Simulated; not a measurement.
# AcCu2Ge2 (ThCr2Si2 type): zero-pressure volume and bulk modulus with PBEsol

One table from this session's results is given with a row withheld; the runs are named, their logs left out.

Method: DFT PBEsol, scalar-relativistic, plane waves, PAW.

9 further runs of the same task are left out: 9 set aside as unsound or not needed.

## The system as given

Symmetry: I4/mmm, No. 139, tetragonal system. The conventional cell has a = 4.358 Å, b = 4.358 Å, c = 10.278 Å, α = 90.00°, β = 90.00°, γ = 90.00°. Ac (site symmetry 4/mmm) is surrounded by 10 Ge at 3.35 to 3.81 Å and 8 Cu at 3.37 Å. Cu (site symmetry -4m2) is surrounded by 4 Ge at 2.51 Å. Around Ge (site symmetry 4mm) lie 4 Cu at 2.51 Å and 1 Ge at 2.65 Å.

Coordinates:

```
CELL_PARAMETERS angstrom
-2.17893 2.17893 5.13899
2.17893 -2.17893 5.13899
2.17893 2.17893 -5.13899
ATOMIC_POSITIONS crystal
Ac 0.00000 0.00000 0.00000
Cu 0.75000 0.25000 0.50000
Cu 0.25000 0.75000 0.50000
Ge 0.37116 0.37116 0.00000
Ge 0.62884 0.62884 0.00000
```

This cell comes from an earlier session at PBE: 19.519 Å³/atom at 0.00 GPa, on a 8×8×8 mesh, a metal on this mesh.

The first run:

input.yaml reads:

```yaml
crystal:
  lattice:
    - [-2.1789308629, 2.1789308629, 5.1389887247]
    - [2.1789308629, -2.1789308629, 5.1389887247]
    - [2.1789308629, 2.1789308629, -5.1389887247]
  atoms:
    - { symbol: Ac, position: [0.0, 0.0, 0.0] }
    - { symbol: Cu, position: [0.75, 0.25, 0.5] }
    - { symbol: Cu, position: [0.25, 0.75, 0.5] }
    - { symbol: Ge, position: [0.3711609042, 0.3711609042, 0.0] }
    - { symbol: Ge, position: [0.6288390958, 0.6288390958, 0.0] }
basis:
  ecutwfc: 600
  ecutrho_ratio: 5
kpoints:
  mp_grid: { grid: [8, 8, 8] }
hamiltonian:
  xc: pbesol
scf:
  occupations: { method: gaussian, width: 0.05 }
output:
  forces: true
  stress: true
  eigenvalues: true
relax:
  f_tol: 0.02
  max_steps: 40
  cell: { stress_tol: 0.2, fix: [volume] }
```

Started as:

```console
dft run input.yaml --threads 4 --pin off --max-ram 8192MiB --backend cpu --events-out ev --progress --plain --runs-dir out
```

Among the steps run: At the given cell; Stepping to 18.969 Å³/atom; Stepping to 18.593 Å³/atom; Volume × 1.02 of the new zero; Volume × 1.04 of the new zero; Volume × 1.06 of the new zero; Volume × 1.08 of the new zero.

One table of the session follows, with a row left open; its other results are not shown here.

It belongs to the step «Energy and pressure against volume». 

| volume (Å³/atom) | energy (meV/atom) | pressure (GPa) |
| --- | --- | --- |
| 18.593 | 0.00 | 0.02 |
| 18.965 | 2.19 | -1.84 |
| 19.337 | 8.41 | -3.50 |
| 19.709 | ? | ? |
| 20.081 | 31.30 | -6.30 |

Q: Estimate the row for volume (Å³/atom) = 19.709 from the others.

Worked estimate for «energy (meV/atom)». A straight line through the neighbours (19.337, 8.41) and (20.081, 31.30) gives 8.41 + (31.30 − 8.41) × (19.709 − 19.337) / (20.081 − 19.337) = 19.86; a parabola fitted to 3 rows on both sides gives 18.11.

As computed: energy (meV/atom): 18.21; pressure (GPa): -4.97. In «energy (meV/atom)» the line misses by +1.65 and the parabola by -0.10.

Wall times with 5 atoms in the input, where recorded: PBE fixed-volume relaxation, 10 s; PBEsol fixed-volume relaxation (7 runs), 16 to 20 s each. They ran on 4 threads of Intel Xeon 6975P-C (Granite Rapids). This isn't a like-for-like benchmark. The hosts were shared, so the times are rough. The program was a development build.
